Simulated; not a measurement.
# InPbS2: a trial structure relaxed, part 2 of 2

Where does InPbS2 go from the start given, chalcopyrite type (I-42d, No. 122)?

DFT PBE, scalar-relativistic, plane waves, PAW. The steps go on from the part before.

## Step 4: The relaxation

Contents of input.yaml:

```yaml
crystal:
  lattice:
    - [-3.1809176709, 3.1809176709, 6.7034149716]
    - [3.1809176709, -3.1809176709, 6.7034149716]
    - [3.1809176709, 3.1809176709, -6.7034149716]
  atoms:
    - { symbol: In, position: [0.5, 0.5, 0.0] }
    - { symbol: In, position: [0.25, 0.75, 0.5] }
    - { symbol: Pb, position: [0.0, 0.0, 0.0] }
    - { symbol: Pb, position: [0.75, 0.25, 0.5] }
    - { symbol: S, position: [0.375, 0.4060681526, 0.5310681526] }
    - { symbol: S, position: [0.5939318474, 0.125, 0.9689318474] }
    - { symbol: S, position: [0.875, 0.8439318474, 0.4689318474] }
    - { symbol: S, position: [0.1560681526, 0.625, 0.0310681526] }
basis:
  ecutwfc: 420
kpoints:
  mp_grid: { grid: [8, 8, 8] }
hamiltonian:
  xc: pbe
scf:
  occupations: { method: gaussian, width: 0.1 }
output:
  forces: true
  stress: true
  eigenvalues: true
relax:
  adjacent_minimum: "off"
  f_tol: 0.01
  max_steps: 80
  cell: { stress_tol: 0.05 }
```

On the command line:

```
$ dft run input.yaml --threads 1 --pin off --max-ram 2560MiB --backend cpu --events-out ev --progress --plain --runs-dir out
```

Output:

```text
Warning: RAYON_NUM_THREADS=1 ignored (pool sized by the plan → 1); use --threads N
Engine: dft, aarch64-unknown-linux-gnu
Pseudopotentials: kind: paw
Pseudopotential: In, paw, valence charge 13, recommended cutoff 420 eV (normal), In.paw
Pseudopotential: Pb, paw, valence charge 14, recommended cutoff 420 eV (normal), Pb.paw
Pseudopotential: S, paw, valence charge 6, recommended cutoff 420 eV (normal), S.paw
Functional definition: PBE
  parameter kappa = 0.804
  parameter beta = 0.06672455060314922
  exchange = pbe_x(kappa = kappa, mu = beta*pi^2/3)
  correlation = pbe_c(beta = beta)
Crystal: 8 atoms, lattice volume = 271.307 Å³
Basis set: ecut = 420 eV, 5351 PW (Γ), exchange–correlation on 108×108×108 points (8 copies of the dense FFT grid, shifted against one another)
Bands: 47, of which v1, the nominal top of the filled ones, is band 39 counted from 1 (38 counted from 0)
Symmetry: 8 space group operations
Space group: I-42d (ITA 122), of the structure as read, at distance tolerance 6.5e-5 Å
k-points: 59 of 512 (time reversal used)
Non-local potential: In, projectors of the file, l = 0: 2, l = 1: 2, l = 2: 2, l = 3: 2
Non-local potential: Pb, projectors of the file, l = 0: 2, l = 1: 2, l = 2: 2, l = 3: 2
Non-local potential: S, projectors of the file, l = 0: 2, l = 1: 2, l = 2: 2
PAW form: soft (Blöchl's): semilocal exchange-correlation on the pseudo side does not see the compensation charge
PAW one-centre angular grid: In, 590 points (default); XC on 64 Gauss nodes
PAW one-centre angular grid: Pb, 590 points (default); XC on 64 Gauss nodes
PAW one-centre angular grid: S, 110 points (default); XC on 64 Gauss nodes
Initial density: superposition of atomic densities (neutral atoms: chi_scale 0, normalization atom), corrected by the library's trained network
Initial wavefunctions: pseudopotential atomic-orbital guess
Functional: x = pbe(κ = 0.804, μ = 0.2195149727645171), c = pbe(β = 0.06672455060314922)
SCF iter   1: F=—  HF=-38619.312553 eV  |F-HF|=—  |Δ(HF+E_count)|=         —  Δρ=2.27e-3  dr2=1.99e-2  ethr=1.77e-3  ⟨swp⟩=7.1  Hψ=11628  notcnv=0
preconditioner: auto → LDOS  [metal: Δε(μ)=0.042 eV  Ē_g=13.035 eV  σ=0.100 eV  W_gap=0.23  n_scr=44 (ndim 8)  ℏωp=19.9 eV  f_vac=0.098  D(μ)=2.65/eV (n_scr^D=10)  β→1.0]
SCF iter   2: F=—  HF=-38619.309941 eV  |F-HF|=—  |Δ(HF+E_count)|=   2.61e-3  Δρ=8.46e-4  dr2=1.93e-3  ethr=2.56e-5  ⟨swp⟩=2.0  Hψ=5554  notcnv=0
SCF iter   3: F=—  HF=-38619.309774 eV  |F-HF|=—  |Δ(HF+E_count)|=   1.67e-4  Δρ=5.50e-4  dr2=6.73e-4  ethr=2.47e-6  ⟨swp⟩=2.0  Hψ=5012  notcnv=0
SCF iter   4: F=—  HF=-38619.309555 eV  |F-HF|=—  |Δ(HF+E_count)|=   2.19e-4  Δρ=1.84e-4  dr2=7.85e-5  ethr=8.63e-7  ⟨swp⟩=2.1  Hψ=4850  notcnv=0
SCF iter   5: F=—  HF=-38619.309561 eV  |F-HF|=—  |Δ(HF+E_count)|=   6.62e-6  Δρ=5.33e-5  dr2=7.06e-6  ethr=1.01e-7  ⟨swp⟩=2.0  Hψ=4915  notcnv=0
SCF iter   6: F=—  HF=-38619.309559 eV  |F-HF|=—  |Δ(HF+E_count)|=   2.35e-6  Δρ=9.76e-6  dr2=2.24e-7  ethr=9.06e-9  ⟨swp⟩=2.0  Hψ=4416  notcnv=0
SCF iter   7: F=-38619.309559 eV  HF=-38619.309559 eV  |F-HF|=4.29e-10  |Δ(HF+E_count)|=   1.32e-8  Δρ=1.19e-6  dr2=5.17e-9  ethr=1.28e-10  ⟨swp⟩=10.8  Hψ=12787  notcnv=0
SCF 1 converged in 7 iterations: F = -38619.309559 eV  dr2 = 5.17e-9
relax step   1: F+E_penalty+E_count = -38619.30955908 eV  Δ(F+E_penalty+E_count) = +0.000e0 eV  max|allowed force component| = 1.953e-2 eV/Å  Δτ_max = 0.0000 Å  P = -0.319 GPa  Ω = 271.307 Å³  (7 SCF iters, dr2 threshold 1.00e-7 eV, accepted)
Crystal: 8 atoms, lattice volume = 268.058 Å³
Basis set: ecut = 420 eV, 5223 PW (Γ), exchange–correlation on 108×108×108 points (8 copies of the dense FFT grid, shifted against one another)
Initial density: handed on by an earlier stage of this run
Initial wavefunctions: those handed on with the density
iter 1 solved again at ethr=7.61e-7 eV; its pass at ethr=3.10e-3 eV (dr2=5.93e-4 eV) is discarded
SCF iter   1: F=—  HF=-38619.312969 eV  |F-HF|=—  |Δ(HF+E_count)|=         —  Δρ=3.07e-4  dr2=5.74e-4  ethr=7.61e-7  ⟨swp⟩=2.7  Hψ=14056  notcnv=0
preconditioner: auto → LDOS  [metal: Δε(μ)=0.039 eV  Ē_g=13.067 eV  σ=0.100 eV  W_gap=0.22  n_scr=44 (ndim 8)  ℏωp=20.0 eV  f_vac=0.106  D(μ)=2.66/eV (n_scr^D=10)  β→1.0]
SCF iter   2: F=—  HF=-38619.312893 eV  |F-HF|=—  |Δ(HF+E_count)|=   7.62e-5  Δρ=1.77e-4  dr2=1.39e-4  ethr=7.36e-7  ⟨swp⟩=2.0  Hψ=4315  notcnv=0
SCF iter   3: F=—  HF=-38619.312896 eV  |F-HF|=—  |Δ(HF+E_count)|=   3.29e-6  Δρ=4.04e-5  dr2=1.29e-5  ethr=1.78e-7  ⟨swp⟩=2.5  Hψ=4370  notcnv=0
SCF iter   4: F=—  HF=-38619.312894 eV  |F-HF|=—  |Δ(HF+E_count)|=   2.19e-6  Δρ=1.26e-5  dr2=8.49e-7  ethr=1.65e-8  ⟨swp⟩=2.0  Hψ=3536  notcnv=0
SCF iter   5: F=-38619.312894 eV  HF=-38619.312894 eV  |F-HF|=4.05e-8  |Δ(HF+E_count)|=   6.87e-8  Δρ=5.09e-6  dr2=7.63e-8  ethr=3.66e-10  ⟨swp⟩=6.9  Hψ=11542  notcnv=0
SCF 2 converged in 5 iterations: F = -38619.312894 eV  dr2 = 7.63e-8
relax step   2: F+E_penalty+E_count = -38619.31289371 eV  Δ(F+E_penalty+E_count) = -3.335e-3 eV  max|allowed force component| = 1.134e-2 eV/Å  Δτ_max = 0.0048 Å  P = +0.086 GPa  Ω = 268.058 Å³  energy of the carried Pulay correction = +3.631e-4 eV  (5 SCF iters, dr2 threshold 2.86e-7 eV, accepted)
Crystal: 8 atoms, lattice volume = 268.475 Å³
Basis set: ecut = 420 eV, 5231 PW (Γ), exchange–correlation on 108×108×108 points (8 copies of the dense FFT grid, shifted against one another)
iter 1 solved again at ethr=9.16e-8 eV; its pass at ethr=3.10e-3 eV (dr2=7.14e-5 eV) is discarded
SCF iter   1: F=—  HF=-38619.313366 eV  |F-HF|=—  |Δ(HF+E_count)|=         —  Δρ=1.06e-4  dr2=4.04e-5  ethr=9.16e-8  ⟨swp⟩=3.0  Hψ=14582  notcnv=0
preconditioner: auto → LDOS  [metal: Δε(μ)=0.037 eV  Ē_g=13.057 eV  σ=0.100 eV  W_gap=0.21  n_scr=44 (ndim 8)  ℏωp=20.0 eV  f_vac=0.108  D(μ)=2.63/eV (n_scr^D=10)  β→1.0]
SCF iter   2: F=—  HF=-38619.313396 eV  |F-HF|=—  |Δ(HF+E_count)|=   2.92e-5  Δρ=4.09e-5  dr2=6.41e-6  ethr=5.17e-8  ⟨swp⟩=2.3  Hψ=3993  notcnv=0
SCF iter   3: F=—  HF=-38619.313394 eV  |F-HF|=—  |Δ(HF+E_count)|=   1.32e-6  Δρ=1.53e-5  dr2=8.60e-7  ethr=8.21e-9  ⟨swp⟩=2.0  Hψ=4489  notcnv=0
SCF iter   4: F=-38619.313394 eV  HF=-38619.313394 eV  |F-HF|=1.28e-8  |Δ(HF+E_count)|=   2.07e-7  Δρ=2.10e-6  dr2=1.76e-8  ethr=8.18e-11  ⟨swp⟩=4.8  Hψ=12798  notcnv=0
SCF 3 converged in 4 iterations: F = -38619.313394 eV  dr2 = 1.76e-8
relax step   3: F+E_penalty+E_count = -38619.31339416 eV  Δ(F+E_penalty+E_count) = -5.004e-4 eV  max|allowed force component| = 4.114e-5 eV/Å  Δτ_max = 0.0026 Å  P = +0.015 GPa  Ω = 268.475 Å³  energy of the carried Pulay correction = +3.162e-4 eV  (4 SCF iters, dr2 threshold 6.38e-8 eV, accepted)
[... 10 lines left out ...]
relax step   4: F+E_penalty+E_count = -38619.31421276 eV  Δ(F+E_penalty+E_count) = -8.186e-4 eV  max|allowed force component| = 1.312e-2 eV/Å  Δτ_max = 0.0033 Å  P = -0.054 GPa  Ω = 268.660 Å³  energy of the carried Pulay correction = +2.955e-4 eV  (5 SCF iters, dr2 threshold 1.60e-8 eV, accepted)
[... 9 lines left out ...]
relax step   5: F+E_penalty+E_count = -38619.31518189 eV  Δ(F+E_penalty+E_count) = -9.691e-4 eV  max|allowed force component| = 6.794e-3 eV/Å  Δτ_max = 0.0011 Å  P = -0.026 GPa  Ω = 268.121 Å³  energy of the carried Pulay correction = +3.560e-4 eV  (5 SCF iters, dr2 threshold 1.52e-8 eV, accepted)
[... 11 lines left out ...]
relax step   6: F+E_penalty+E_count = -38619.31583722 eV  Δ(F+E_penalty+E_count) = -6.553e-4 eV  max|allowed force component| = 1.660e-3 eV/Å  Δτ_max = 0.0005 Å  P = -0.021 GPa  Ω = 267.057 Å³  energy of the carried Pulay correction = +4.759e-4 eV  (7 SCF iters, accepted)
[... 11 lines left out ...]
relax step   7: F+E_penalty+E_count = -38619.31592223 eV  Δ(F+E_penalty+E_count) = -8.500e-5 eV  max|allowed force component| = 6.381e-4 eV/Å  Δτ_max = 0.0007 Å  P = +0.006 GPa  Ω = 267.231 Å³  energy of the carried Pulay correction = +4.563e-4 eV  (7 SCF iters, accepted)
Basis set: ecut = 420 eV, 5247 PW (Γ), exchange–correlation on 120×120×120 points (8 copies of the dense FFT grid, shifted against one another)
Initial wavefunctions: pseudopotential atomic-orbital guess (no wavefunctions were taken with the density)
iter 1 solved again at ethr=4.40e-7 eV; its pass at ethr=3.10e-3 eV (dr2=3.43e-4 eV) is discarded
SCF iter   1: F=—  HF=-38619.315361 eV  |F-HF|=—  |Δ(HF+E_count)|=         —  Δρ=3.37e-5  dr2=4.42e-7  ethr=4.40e-7  ⟨swp⟩=3.0  Hψ=18720  notcnv=0
eigensolver tolerance schedule: the retry pair's looser diagonalisation over-reported the residual by 775.48 of it (diagonalisation noise at 0.12 of the residual, at the tolerance the schedule requests for it); recorded, not acted on — ethr = c·dr2/N_el stays at c = 1.0e-1
preconditioner: auto → LDOS  [metal: Δε(μ)=0.046 eV  Ē_g=13.060 eV  σ=0.100 eV  W_gap=0.25  n_scr=44 (ndim 8)  ℏωp=20.1 eV  f_vac=0.105  D(μ)=2.41/eV (n_scr^D=10)  β→1.0]
SCF iter   2: F=—  HF=-38619.315519 eV  |F-HF|=—  |Δ(HF+E_count)|=   1.58e-4  Δρ=6.63e-6  dr2=8.73e-8  ethr=5.66e-10  ⟨swp⟩=2.0  Hψ=5086  notcnv=0
SCF iter   3: F=—  HF=-38619.315519 eV  |F-HF|=—  |Δ(HF+E_count)|=   3.66e-8  Δρ=3.06e-6  dr2=1.75e-8  ethr=1.12e-10  ⟨swp⟩=2.0  Hψ=4473  notcnv=0
SCF iter   4: F=—  HF=-38619.315519 eV  |F-HF|=—  |Δ(HF+E_count)|=   4.39e-9  Δρ=7.72e-7  dr2=1.05e-9  ethr=2.24e-11  ⟨swp⟩=2.0  Hψ=4436  notcnv=0
SCF iter   5: F=-38619.315519 eV  HF=-38619.315519 eV  |F-HF|=1.46e-11  |Δ(HF+E_count)|=  2.40e-10  Δρ=9.49e-8  dr2=2.65e-11  ethr=1.00e-12  ⟨swp⟩=4.6  Hψ=12664  notcnv=0
SCF 8 converged in 5 iterations: F = -38619.315519 eV  dr2 = 2.65e-11
relax step   8: F+E_penalty+E_count = -38619.31551884 eV  Δ(F+E_penalty+E_count) = +4.034e-4 eV  max|allowed force component| = 6.488e-4 eV/Å  Δτ_max = 0.0000 Å  P = +0.005 GPa  Ω = 267.231 Å³  stress off target by 1.00e-2 GPa  SCF on the basis re-selected at this cell (its energy is not comparable with the rows above)  (5 SCF iters)
basis re-selected at this cell: Δ(F+E_penalty+E_count) = +4.034e-4 eV, ΔP = -0.001 GPa vs the last step (what re-selecting the basis moved, of the pressure what is left beyond the Pulay correction that the steps carried, after the strain that the cell walked since its last selection, with what the two solves' SCF thresholds leave and, on support functions, any second-order correction that the steps lacked; it is no measure of the basis error at this ecutwfc). The dense FFT grid was sized anew with the basis: this SCF ran on 60×60×60 points, the steps before it on 54×54×54, so part of this shift can come from that change (see relax.cell in the input reference). This SCF's stress stands 1.00e-2 GPa from its target on what of the cell is left free (relax.cell.stress_tol is 5.00e-2 GPa) and its largest allowed force component is 6.49e-4 eV/Å (relax.f_tol is 1.00e-2 eV/Å): within both
SCF converged after 5 iterations
Free energy (F): -38619.315519 eV
Harris-Foulkes:  -38619.315519 eV  (|F-HF|=1.46e-11)
Internal energy: -38619.303453 eV  (E = F + TS)
E sigma→0 (E₀):  -38619.309486 eV
Entropy (-TS):   -0.012066 eV (-1.508 meV/atom)
Fermi energy:    5.702096 eV
--- Per-component energies (eV) ---
  E_band       = -429.190295
  E_kinetic    = 1476.444847
  E_local      = -6259.361560  (includes V_loc(G=0)·N_el)
  E_nonlocal   = 1548.807245
  E_hartree    = 2447.575863
  E_xc         = -1258.088039
  E_vxc        = -808.535418  (∫ρ·V_xc dr)
  E_paw        = -31513.592687  (= ΣΔE_a)
  E_vpaw       = -1281.697251  (= ΣTr[D̂ρ^β])
  E_aug_tail   = 0.000153  (compensation charges beyond the density's cutoff)
  E_ewald      = -5061.089275
  E_smearing   = -0.012066  (= −TS)
  E_closure    = 0.000000  (closes the sum)
  Σ components = -38619.315519   (vs F -38619.315519, Δ=0.00e0)
--- Forces (eV/Å), atoms counted from 1 ---
  atom   1  In    -0.00000000     0.00000000     0.00000000
  atom   2  In    -0.00000000    -0.00000000    -0.00000000
  atom   3  Pb     0.00000000     0.00000000     0.00000000
  atom   4  Pb     0.00000000    -0.00000000     0.00000000
  atom   5  S      0.00064875    -0.00000000     0.00000000
  atom   6  S      0.00000000    -0.00064875    -0.00000000
  atom   7  S     -0.00064875    -0.00000000     0.00000000
  atom   8  S      0.00000000     0.00064875     0.00000000
  max |Σ_I F_I| component: 6.94e-18 eV/Å
--- Stress (GPa, compression-positive) ---
        0.002392      -0.000000       0.000000
       -0.000000       0.002392      -0.000000
        0.000000      -0.000000       0.010024
  P = ⅓ Tr σ = 0.0049 GPa (0.049 kbar)
--- Band table (eV; the first three rows and the last of 59) ---
  k-point 0: bands = ["-11.9248", "-11.9248", "-11.9227", "-11.8998", "-11.8976", "-11.8976", "-11.8868", "-11.8841", "-11.8835", "-11.8807", "-9.2957", "-9.2957", "-9.2654", "-9.1641", "-9.1551", "-9.1551", "-9.1175", "-9.1123", "-9.0964", "-9.0947", "-7.8249", "-6.9280", "-6.7673", "-6.7673", "-3.2240", "-2.6722", "-0.8393", "1.4880", "1.5850", "1.6275", "1.6358", "1.6358", "2.1795", "2.1795", "2.8524", "3.2182", "3.2182", "4.1774", "5.6614", "6.0605", "7.0825", "7.2839", "7.2839", "7.5366", "7.5366", "7.8323", "8.4242"]
  k-point 1: bands = ["-11.9248", "-11.9247", "-11.9220", "-11.9008", "-11.8980", "-11.8980", "-11.8865", "-11.8837", "-11.8834", "-11.8806", "-9.2974", "-9.2924", "-9.2674", "-9.1650", "-9.1624", "-9.1557", "-9.1170", "-9.1123", "-9.0950", "-9.0943", "-7.7573", "-6.9192", "-6.8157", "-6.8116", "-3.1934", "-2.6637", "-0.7997", "1.1387", "1.5224", "1.5386", "1.8249", "1.9038", "1.9893", "2.2358", "2.7480", "3.2001", "3.4043", "4.2245", "5.5065", "6.3474", "6.8555", "7.1797", "7.4481", "7.6194", "7.6830", "7.8433", "8.4447"]
  k-point 2: bands = ["-11.9246", "-11.9245", "-11.9199", "-11.9036", "-11.8988", "-11.8987", "-11.8858", "-11.8833", "-11.8828", "-11.8806", "-9.2999", "-9.2827", "-9.2723", "-9.1836", "-9.1633", "-9.1573", "-9.1159", "-9.1124", "-9.0933", "-9.0928", "-7.5741", "-6.9459", "-6.9264", "-6.8820", "-3.1237", "-2.6824", "-0.7140", "0.5413", "1.4629", "1.7395", "1.7452", "2.1827", "2.2051", "2.3794", "2.4437", "3.1364", "3.6896", "4.1170", "5.1954", "6.3092", "7.0735", "7.1908", "7.6950", "7.8222", "7.8597", "8.0051", "8.6700"]
  k-point 58: bands = ["-11.9301", "-11.9301", "-11.9114", "-11.9114", "-11.8922", "-11.8922", "-11.8883", "-11.8883", "-11.8792", "-11.8792", "-9.2996", "-9.2996", "-9.2237", "-9.2237", "-9.1492", "-9.1492", "-9.1172", "-9.1172", "-9.0906", "-9.0906", "-7.4194", "-7.4194", "-6.7751", "-6.7751", "-2.8717", "-2.8717", "-0.0871", "-0.0871", "1.8131", "1.8131", "1.8424", "1.8424", "2.5809", "2.5809", "2.6525", "2.6525", "3.8355", "3.8355", "5.8245", "5.8245", "5.8956", "5.8956", "6.8438", "6.8438", "8.6803", "8.6803", "9.3346"]
--- Relaxed structure (7 steps of the walk, 7 accepted, 1 SCFs on fresh bases) ---
  F+E_penalty+E_count = -38619.31551884 eV   max|allowed force component| = 6.488e-4 eV/Å   (the final SCF, on the basis selected at the relaxed cell)
  cell:  # Å, volume = 267.2305 Å³
    - [-3.119850537864528, 3.119850537864528, 6.863703441591947]
    - [3.119850537864528, -3.119850537864528, 6.863703441591947]
    - [3.119850537864528, 3.119850537864528, -6.863703441591947]
  atoms:
    - { symbol: In, position: [0.4999999999999999, 0.4999999999999999, -1.5759085074967028e-19] }
    - { symbol: In, position: [0.24999999999999992, 0.75, 0.49999999999999994] }
    - { symbol: Pb, position: [6.390857242264084e-21, -2.343314322162532e-20, -1.7042285979360387e-20] }
    - { symbol: Pb, position: [0.75, 0.24999999999999992, 0.49999999999999994] }
    - { symbol: S, position: [0.37499999999999994, 0.4074102838535084, 0.5324102838535083] }
    - { symbol: S, position: [0.5925897161464916, 0.12499999999999999, 0.9675897161464916] }
    - { symbol: S, position: [0.8749999999999998, 0.8425897161464915, 0.46758971614649153] }
    - { symbol: S, position: [0.1574102838535084, 0.6249999999999999, 0.032410283853508415] }
```

It took 12 min on 1 thread of Arm Neoverse V1, shared host; peak memory 0.89 GiB.

Relaxation path:

| step | E - E(step 1) (eV/cell) | largest force component (eV/Å) | pressure (GPa) | volume (Å³) |
| --- | --- | --- | --- | --- |
| 1 | 0.0000 | 0.0195 | -0.32 | 271.31 |
| 2 | -0.0033 | 0.0113 | 0.09 | 268.06 |
| 3 | -0.0038 | 0.0000 | 0.01 | 268.48 |
| 4 | -0.0047 | 0.0131 | -0.05 | 268.66 |
| 5 | -0.0056 | 0.0068 | -0.03 | 268.12 |
| 6 | -0.0063 | 0.0017 | -0.02 | 267.06 |
| 7 | -0.0064 | 0.0006 | 0.01 | 267.23 |
| 8 | -0.0060 | 0.0006 | 0.00 | 267.23 |

Step 1 is the start. Step 8 repeats the geometry before it on a plane-wave basis chosen anew for that cell, so its energy need not be comparable with the rows above.

Lengths and angles in the start's conventional setting:

|  | before | after | change |
| --- | --- | --- | --- |
| a (Å) | 6.362 | 6.240 | -1.9 % |
| b (Å) | 6.362 | 6.240 | -1.9 % |
| c (Å) | 13.407 | 13.727 | +2.4 % |
| volume (Å³/atom) | 33.91 | 33.40 | -1.5 % |
| shortest distance (Å) | 2.698 | 2.687 | -0.4 % |
| space group (0.01 Å) | I-42d | I-42d | same |

The run keeps the 8 symmetry operations of the start, so it could not have lowered the symmetry.

## Step 5: A run with other settings

Contents of input.yaml:

```yaml
crystal:
  lattice:
    - [-3.1198505379, 3.1198505379, 6.8637034416]
    - [3.1198505379, -3.1198505379, 6.8637034416]
    - [3.1198505379, 3.1198505379, -6.8637034416]
  atoms:
    - { symbol: In, position: [0.5, 0.5, 0.0] }
    - { symbol: In, position: [0.25, 0.75, 0.5] }
    - { symbol: Pb, position: [0.0, 0.0, 0.0] }
    - { symbol: Pb, position: [0.75, 0.25, 0.5] }
    - { symbol: S, position: [0.375, 0.4074102839, 0.5324102839] }
    - { symbol: S, position: [0.5925897161, 0.125, 0.9675897161] }
    - { symbol: S, position: [0.875, 0.8425897161, 0.4675897161] }
    - { symbol: S, position: [0.1574102839, 0.625, 0.0324102839] }
basis:
  ecutwfc: 420
kpoints:
  mp_grid: { grid: [8, 8, 8] }
hamiltonian:
  xc: pbe
scf:
  occupations: { method: fermi_dirac, width: 0.3 }
  n_extra_bands: 0
  max_iter: 100
output:
  forces: true
  eigenvalues: true
  stress: true
```

On the command line:

```
$ dft run input.yaml --threads 1 --pin off --max-ram 2560MiB --backend cpu --events-out ev --progress --plain --runs-dir out
```

Output:

```text
Error: inconsistent input (scf.n_extra_bands, scf.occupations.method): n_bands = 39 leaves no empty band above the 39 bands per channel that the deck's 78 electrons occupy, and the occupations search for the Fermi level (a smearing at a finite width, or tetrahedra): a level found among occupied bands alone can fill a metal as an insulator; raise scf.n_extra_bands until at least 40 bands are solved (omitted, it auto-derives to 53) (see scf.n_extra_bands in the input reference)
```

It took 0.08 s on 1 thread of Arm Neoverse V1, shared host; peak memory 0.078 GiB.

## Step 6: What went wrong

The program refused the input before any cycle. The line that matters: «inconsistent input (scf.n_extra_bands, scf.occupations.method): n_bands = 39 leaves no empty band above the 39 bands per channel that the deck's 78 electrons occupy ...»

In the input, scf.occupations.method is fermi_dirac; scf.occupations.width is 0.3; scf.n_extra_bands is 0. There are no spare bands for the search of the Fermi level.

Remedy: delete scf.n_extra_bands (the default then holds) and set scf.occupations.method to gaussian and scf.occupations.width to 0.1.

## Step 7: Results

The summary covers parts 1 to 2. Changes of volume or cell count from the first structure of part 1.

Formation energies count from the elements, computed with the same settings in runs not shown here.

```
                          quantity                                                                       value
               cell (conventional)  a = 6.240 Å, b = 6.240 Å, c = 13.727 Å, α = 90.00°, β = 90.00°, γ = 90.00°
                       space group                                                             I-42d (No. 122)
                            volume                                                               33.40 Å³/atom
                   gap on the mesh                                                                none (metal)
formation energy from the elements                                                              -0.320 eV/atom
```

**Reading.** The space group stayed I-42d, and from the first guess the volume went from 26.91 to 33.40 Å³/atom. With -0.32 eV/atom it lies under the elements, which doesn't yet make it stable against other compounds of them. The runs treat Pb without spin-orbit coupling.
